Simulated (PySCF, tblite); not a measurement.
**C₄H₈GeN₂Se: geometry, infrared bands and NMR shifts**

Wanted: the infrared bands and NMR shifts of C₄H₈GeN₂Se (`C=C[CH2][Ge@]([NH2])([SeH])[C]#N`), by calculation.

The runs use tblite 0.8.0 and PySCF 2.14.0, with density-fitted response routines of our own; the level of theory stands in each step. All values are computed, except where a source is named. Atoms are numbered from 0 throughout.

## 1. The starting structure

16 atoms, charge 0, multiplicity 1; geometry from: force field or distance geometry start.

Bonds of the start (Å): C0–C1 1.36, C1–C2 1.49, C2–Ge3 1.94, Ge3–N4 1.86, Ge3–Se5 2.37, Ge3–C6 1.89, C6–N7 1.16, C0–H8 1.08, C0–H9 1.10, C1–H10 1.08, C2–H11 1.12, C2–H12 1.12, N4–H13 1.03, N4–H14 1.04, Se5–H15 1.53.

## 2. Geometry optimisation with GFN2-xTB

What the job is given:

```
{"job": {"kind": "relax", "xc": "GFN2-xTB", "basis": "xTB"}, "charge": 0, "multiplicity": 1}
C      2.408400    -1.159900    -0.197000
C      1.468800    -0.276100    -0.633300
C      0.791200     0.530600     0.417900
Ge    -1.130300     0.296600     0.453800
N     -1.985400     1.831500     1.060900
Se    -1.727500    -1.422600     1.968300
C     -1.720000    -0.082300    -1.303500
N     -2.080200    -0.305000    -2.380500
H      2.907300    -1.752100    -0.948100
H      2.625600    -1.262300     0.876300
H      1.237600    -0.174500    -1.687600
H      1.204000     0.321200     1.433000
H      1.008300     1.616100     0.226100
H     -1.979800     1.947300     2.083900
H     -1.671300     2.668100     0.538300
H     -1.364400    -2.767400     1.347500
```

Launch:

```sh
OMP_NUM_THREADS=1 python probes_run.py task.json out
```

This one command runs all jobs of the session in turn.

Log:

```text
step      E/eV     max force
  0    -639.64497    2.917
  1    -639.69150    6.357
  2    -639.83366    2.647
  3    -639.89017    2.297
  4    -639.95298    0.583
  5    -639.98136    0.528
  6    -640.00861    0.806
  7    -640.03376    0.543
  8    -640.04783    0.233
  9    -640.06084    0.263
 10    -640.07347    0.357
 11    -640.08497    0.314
 12    -640.09448    0.299
 13    -640.10203    0.245
 14    -640.10821    0.224
 15    -640.11371    0.200
 16    -640.11770    0.143
 17    -640.12041    0.128
 18    -640.12261    0.122
 19    -640.12462    0.154
 20    -640.12665    0.136
 21    -640.12859    0.087
 22    -640.13026    0.092
 23    -640.13171    0.109
 24    -640.13311    0.111
 25    -640.13452    0.099
 26    -640.13587    0.103
 27    -640.13701    0.083
 28    -640.13797    0.087
 29    -640.13884    0.117
 30    -640.13961    0.101
 31    -640.14018    0.063
 32    -640.14059    0.053
 33    -640.14094    0.059
 34    -640.14136    0.083
 35    -640.14194    0.086
 36    -640.14271    0.076
 37    -640.14361    0.085
 38    -640.14448    0.084
 39    -640.14519    0.075
 40    -640.14576    0.064
 41    -640.14637    0.074
 42    -640.14710    0.073
 43    -640.14789    0.086
 44    -640.14872    0.083
 45    -640.14953    0.078
 46    -640.15031    0.076
 47    -640.15105    0.065
 48    -640.15173    0.086
 49    -640.15243    0.086
 50    -640.15326    0.083
 51    -640.15417    0.079
 52    -640.15495    0.069
 53    -640.15555    0.068
 54    -640.15611    0.059
 55    -640.15687    0.076
 56    -640.15792    0.083
 57    -640.15905    0.065
 58    -640.15998    0.076
 59    -640.16071    0.072
 60    -640.16155    0.072
 61    -640.16269    0.081
 62    -640.16385    0.075
 63    -640.16476    0.081
 64    -640.16530    0.088
 65    -640.16611    0.094
 66    -640.16697    0.089
 67    -640.16844    0.107
 68    -640.16937    0.090
 69    -640.17062    0.080
 70    -640.17192    0.073
 71    -640.17307    0.059
 72    -640.17370    0.091
 73    -640.17360    0.108
 74    -640.17455    0.069
 75    -640.17503    0.067
 76    -640.17669    0.090
 77    -640.17733    0.093
 78    -640.17790    0.063
 79    -640.17825    0.050
 80    -640.17864    0.048
 81    -640.17911    0.058
 82    -640.17981    0.072
 83    -640.18045    0.050
 84    -640.18094    0.057
 85    -640.18142    0.052
 86    -640.18210    0.094
 87    -640.18308    0.119
 88    -640.18410    0.097
 89    -640.18473    0.070
 90    -640.18528    0.049
 91    -640.18552    0.038
 92    -640.18574    0.037
 93    -640.18609    0.046
 94    -640.18646    0.048
 95    -640.18672    0.032
 96    -640.18689    0.029
 97    -640.18703    0.033
 98    -640.18718    0.039
 99    -640.18739    0.049
100    -640.18763    0.051
101    -640.18791    0.048
102    -640.18829    0.065
103    -640.18876    0.112
104    -640.18909    0.109
105    -640.18950    0.110
106    -640.18973    0.072
107    -640.18994    0.038
108    -640.19005    0.063
109    -640.19033    0.071
110    -640.19062    0.043
111    -640.19077    0.032
112    -640.19090    0.043
113    -640.19100    0.047
114    -640.19113    0.034
115    -640.19130    0.032
116    -640.19157    0.055
117    -640.19201    0.101
118    -640.19263    0.146
119    -640.19329    0.106
120    -640.19374    0.081
121    -640.19405    0.035
122    -640.19425    0.032
123    -640.19451    0.064
124    -640.19471    0.026
125    -640.19487    0.044
126    -640.19499    0.029
127    -640.19515    0.041
128    -640.19528    0.029
129    -640.19541    0.026
130    -640.19553    0.031
131    -640.19569    0.029
132    -640.19593    0.041
133    -640.19631    0.053
134    -640.19677    0.046
135    -640.19722    0.064
136    -640.19763    0.066
137    -640.19799    0.050
138    -640.19832    0.042
139    -640.19860    0.033
140    -640.19881    0.041
141    -640.19897    0.033
142    -640.19909    0.030
143    -640.19918    0.020
144    -640.19923    0.019
145    -640.19929    0.022
146    -640.19939    0.022
147    -640.19950    0.024
148    -640.19962    0.025
149    -640.19975    0.030
150    -640.19994    0.042
151    -640.20025    0.056
152    -640.20071    0.063
153    -640.20121    0.055
154    -640.20159    0.051
155    -640.20185    0.037
156    -640.20205    0.046
157    -640.20223    0.044
158    -640.20240    0.034
159    -640.20256    0.019
160    -640.20260    0.014
161    -640.20262    0.010
162    -640.20263    0.011
163    -640.20265    0.012
164    -640.20271    0.013
165    -640.20278    0.022
166    -640.20290    0.028
167    -640.20304    0.038
168    -640.20319    0.045
169    -640.20334    0.038
170    -640.20347    0.021
171    -640.20354    0.024
172    -640.20357    0.018
173    -640.20359    0.011
174    -640.20360    0.013
175    -640.20362    0.007
```

The steps of the relaxation: (not every step is listed)

```csv
step,energy from step 0 (eV),largest force (eV/Å)
0,0.0000,2.9167
1,-0.0465,6.3574
2,-0.1887,2.6472
3,-0.2452,2.2969
4,-0.3080,0.5827
5,-0.3364,0.5284
6,-0.3636,0.8060
7,-0.3888,0.5426
8,-0.4029,0.2328
24,-0.4881,0.1107
40,-0.5008,0.0639
56,-0.5130,0.0830
72,-0.5287,0.0908
88,-0.5391,0.0967
104,-0.5441,0.1093
120,-0.5488,0.0809
136,-0.5527,0.0658
152,-0.5557,0.0632
168,-0.5582,0.0453
170,-0.5585,0.0209
171,-0.5586,0.0240
172,-0.5586,0.0181
173,-0.5586,0.0114
174,-0.5586,0.0127
175,-0.5587,0.0067
```

Close pairs (by a distance rule), those that changed most:

```
   bond  before (Å)  after (Å)  change (Å)
 C2–Ge3       1.936      2.049      +0.112
Se5–H15       1.525      1.445      -0.080
 Ge3–C6       1.892      1.948      +0.056
 Ge3–N4       1.859      1.817      -0.042
  C0–C1       1.362      1.326      -0.036
 C2–H12       1.123      1.089      -0.034
Ge3–Se5       2.368      2.342      -0.026
 N4–H14       1.035      1.009      -0.026
```

The end geometry stands in the next job.

## 3. Infrared spectrum with GFN2-xTB

What the job is given:

```
{"job": {"kind": "ir", "xc": "GFN2-xTB", "basis": "xTB"}, "charge": 0, "multiplicity": 1}
C      2.162612    -1.434572     0.202582
C      1.541505    -0.485237    -0.483552
C      0.890789     0.686947     0.136699
Ge    -1.117239     0.352672     0.365741
N     -2.109391     1.577670     1.269986
Se    -1.451100    -1.718997     1.405224
C     -1.906627     0.406494    -1.413924
N     -2.322800     0.420243    -2.479407
H      2.602455    -2.290044    -0.279946
H      2.287207    -1.370374     1.272525
H      1.440792    -0.566634    -1.558540
H      1.293883     0.886033     1.130305
H      0.995581     1.577650    -0.481279
H     -1.996375     1.626515     2.271991
H     -2.179423     2.512531     0.895858
H     -0.139469    -2.171952     1.001809
```

Log:

```text
mode    cm-1     km/mol
  1      29.7      2.11
  2      68.4      4.30
  3      74.5      4.89
  4      92.9      3.51
  5     121.3      2.96
  6     136.9      2.82
  7     143.4      1.50
  8     176.7     32.53
  9     198.2      4.05
 10     229.8      8.59
 11     245.0     12.81
 12     310.7     19.34
 13     326.8      6.01
 14     398.6      9.60
 15     430.6     26.12
 16     457.2     61.04
 17     479.9    206.86
 18     620.1     14.90
 19     637.0     78.98
 20     677.4      4.81
 21     734.7     24.76
 22     762.1    124.14
 23     884.0     16.13
 24     949.6     11.41
 25    1011.9     13.22
 26    1034.5     20.05
 27    1129.5     35.73
 28    1181.1      7.95
 29    1287.7      1.85
 30    1400.5      1.73
 31    1435.5      1.54
 32    1471.2     38.80
 33    1681.3     19.64
 34    1994.5    166.17
 35    2334.1     68.18
 36    2966.0     21.73
 37    2977.8     22.26
 38    3050.9     22.59
 39    3088.0     25.08
 40    3131.1     29.91
 41    3429.5      6.76
 42    3460.5      1.82
```

The strongest bands and the atoms that carry them (share of the mass-weighted mode):

```
cm⁻¹  km/mol                                  atoms
 457    61.0   N4 19 %, H13 17 %, C2 16 %, H14 15 %
 480   206.9   C2 19 %, N4 17 %, H13 15 %, H14 14 %
 637    79.0  N4 55 %, H14 16 %, Ge3 15 %, H13 12 %
 762   124.1            H12 26 %, H11 23 %, C2 21 %
1130    35.7            H12 44 %, H11 24 %, C2 23 %
1471    38.8                     H13 47 %, H14 45 %
1994   166.2                               H15 99 %
2334    68.2                       C6 56 %, N7 44 %
```

## 4. NMR shieldings: PBE0/pcSseg-1

Same as in step 3 but for these lines:

```diff
@@ -1,2 +1,2 @@
-{"job": {"kind": "ir", "xc": "GFN2-xTB", "basis": "xTB"}, "charge": 0, "multiplicity": 1}
+{"job": {"kind": "nmr", "xc": "PBE0", "basis": "pcSseg-1"}, "charge": 0, "multiplicity": 1}
 C      2.162612    -1.434572     0.202582
```

Method: GIAO PBE0/pcSseg-1 NMR shielding, non-relativistic, gas phase.

Log:

```text
coarse grid: 65488 points
cycle   1  E = -4743.7952460173  dE = -8.375e-01  |g| = 1.245e+00  |ddm| = 3.981e+00
cycle   2  E = -4743.5805741882  dE =  2.147e-01  |g| = 1.499e+00  |ddm| = 1.586e+00
cycle   3  E = -4743.8857729015  dE = -3.052e-01  |g| = 5.225e-01  |ddm| = 1.234e+00
cycle   4  E = -4743.9397405337  dE = -5.397e-02  |g| = 1.619e-01  |ddm| = 3.523e-01
cycle   5  E = -4743.9444551614  dE = -4.715e-03  |g| = 3.312e-02  |ddm| = 1.076e-01
cycle   6  E = -4743.9446376701  dE = -1.825e-04  |g| = 1.003e-02  |ddm| = 2.975e-02
cycle   7  E = -4743.9446587264  dE = -2.106e-05  |g| = 2.702e-03  |ddm| = 1.126e-02
cycle   8  E = -4743.9446603054  dE = -1.579e-06  |g| = 8.385e-04  |ddm| = 2.872e-03
final grid: 135904 points
cycle   9  E = -4743.9446273815  dE =  2.326e-07  |g| = 1.432e-03  |ddm| = 2.766e-03
cycle  10  E = -4743.9446262066  dE =  1.175e-06  |g| = 2.633e-03  |ddm| = 2.908e-03
cycle  11  E = -4743.9446278721  dE = -1.665e-06  |g| = 3.194e-04  |ddm| = 1.834e-03
cycle  12  E = -4743.9446278938  dE = -2.165e-08  |g| = 5.509e-05  |ddm| = 2.144e-04
cycle  13  E = -4743.9446278946  dE = -8.058e-10  |g| = 1.133e-05  |ddm| = 6.358e-05
converged SCF energy = -4743.9446278946

GIAO shielding tensors (ppm)
atom      isotropic    diamagn.    paramagn.     s11        s22        s33       span
  0 C       63.095     255.238    -192.143    -47.978     77.957    159.306    207.284
  1 C       43.834     257.321    -213.487    -78.919     42.833    167.589    246.508
  2 C      144.531     253.394    -108.862    117.798    151.742    164.055     46.257
  3 Ge    1298.828    2755.289   -1456.461   1157.510   1318.015   1420.960    263.450
  4 N      247.623     318.102     -70.479    203.576    261.764    277.528     73.952
  5 Se    2279.334    3000.273    -720.939   1993.448   2311.466   2533.086    539.638
  6 C       61.924     264.777    -202.852    -54.660    -51.821    292.254    346.913
  7 N      -84.070     338.282    -422.353   -279.023   -270.373    297.186    576.209
  8 H       26.254      29.621      -3.367     22.854     25.708     30.199      7.345
  9 H       26.421      31.861      -5.440     21.439     25.931     31.892     10.453
 10 H       25.406      32.607      -7.201     22.162     25.494     28.563      6.401
 11 H       29.719      32.668      -2.949     25.700     28.038     35.417      9.717
 12 H       29.030      31.835      -2.805     25.102     27.190     34.798      9.696
 13 H       31.261      30.476       0.785     22.536     27.883     43.364     20.829
 14 H       30.990      30.197       0.794     22.321     26.308     44.341     22.020
 15 H       29.629      31.560      -1.931     16.475     25.809     46.604     30.129
```

Wall time 96 s (1 thread of Arm Neoverse N1, shared host); peak memory 1.1 GiB.

The references, computed at this level on geometries of the same kind, shield at (ppm): ¹H TMS 31.72, ¹³C TMS 186.9, ¹⁵N NH3 267.7, ⁷⁷Se Me2Se 1758, ⁷³Ge GeMe4 1331. Their shielding less the atom's gives the shift. The references are single molecules in the gas phase, so shifts against H2O, NH3, PH3, H3PO4 or CFCl3 are not on the usual liquid scales and can be off by tens of ppm. Atoms listed in one row are averaged.

```
   atoms                                  environment  σ (ppm)  δ (ppm)
      C1                                    alkene CH     43.8    143.1
      C6                               nitrile carbon     61.9    125.0
      C0                         terminal =CH2 carbon     63.1    123.8
      C2                 allylic sp3 CH2 bonded to Ge    144.5     42.4
     H10                     hydrogen on an alkene CH    25.41     6.31
      H8           hydrogen on a terminal =CH2 carbon    26.25     5.46
      H9           hydrogen on a terminal =CH2 carbon    26.42     5.30
     H12  hydrogen on an allylic sp3 CH2 bonded to Ge    29.03     2.69
     H15          hydrogen on a selenium bonded to Ge    29.63     2.09
     H11  hydrogen on an allylic sp3 CH2 bonded to Ge    29.72     2.00
H13, H14          hydrogen on a nitrogen bonded to Ge    31.13     0.59
     Ge3               germanium bonded to 2 C, N, Se     1299       32
      N7                             nitrile nitrogen    -84.1    351.8
      N4                   nitrogen bonded to Ge, 2 H    247.6     20.1
     Se5                     selenium bonded to Ge, H     2279     -521
```

Charges from the same density, by scheme (e):

```csv
atoms,Mulliken,IAO,Hirshfeld,ESP fit
C0,-0.17,-0.34,-0.10,-0.39
C1,-0.23,-0.13,-0.04,-0.15
C2,-0.42,-0.50,-0.14,-0.42
Ge3,1.04,0.90,0.44,0.30
N4,-0.66,-0.79,-0.32,-0.76
Se5,-0.34,-0.19,-0.08,-0.17
C6,-0.20,-0.14,-0.05,0.28
N7,-0.23,-0.20,-0.21,-0.43
```

Mayer bond orders: C0–C1 1.93, C1–C2 1.04, C2–Ge3 0.89, Ge3–N4 0.99, Ge3–Se5 1.03, Ge3–C6 0.73, C6–N7 2.96.

## 5. What came out

```
                                                              quantity                                         value
                             strongest single infrared mode (GFN2-xTB)                          480 cm⁻¹, 207 km/mol
                                          zero-point energy (GFN2-xTB)                                 67.5 kcal/mol
                                ¹³C shifts against TMS (PBE0/pcSseg-1)                 143.1, 125.0, 123.8, 42.4 ppm
¹H shifts against TMS (PBE0/pcSseg-1, means over atoms taken as alike)  6.31, 5.46, 5.30, 2.69, 2.09, 2.00, 0.59 ppm
                             ⁷³Ge shifts against GeMe4 (PBE0/pcSseg-1)                                        32 ppm
                                ¹⁵N shifts against NH3 (PBE0/pcSseg-1)                               351.8, 20.1 ppm
                             ⁷⁷Se shifts against Me2Se (PBE0/pcSseg-1)                                      -521 ppm
```

In words: Relaxing lowered the energy by 0.559 eV in 175 steps; the close pair that moved most is C2–Ge3, from 1.936 to 2.049 Å. No mode is imaginary among the 42: a minimum at this level. The strongest single mode, at 480 cm⁻¹, has its largest shares on C2, N4, H13 and H14 (the list is cut at 4 atoms). GFN2-xTB is a fitted tight-binding method: band positions and strengths are rough. Its intensities can rank the bands wrongly. C1 (alkene CH) lies farthest downfield among carbon, at 143.1 ppm; the olefinic region. H10 (hydrogen on an alkene CH) lies farthest downfield among hydrogen, at 6.31 ppm; olefinic region. At PBE0/pcSseg-1: The widest tensor belongs to N7: span 576 ppm, with a paramagnetic part of -422 ppm. Spin-orbit coupling is left out, which matters for shieldings and couplings at and beside the heavy atoms.
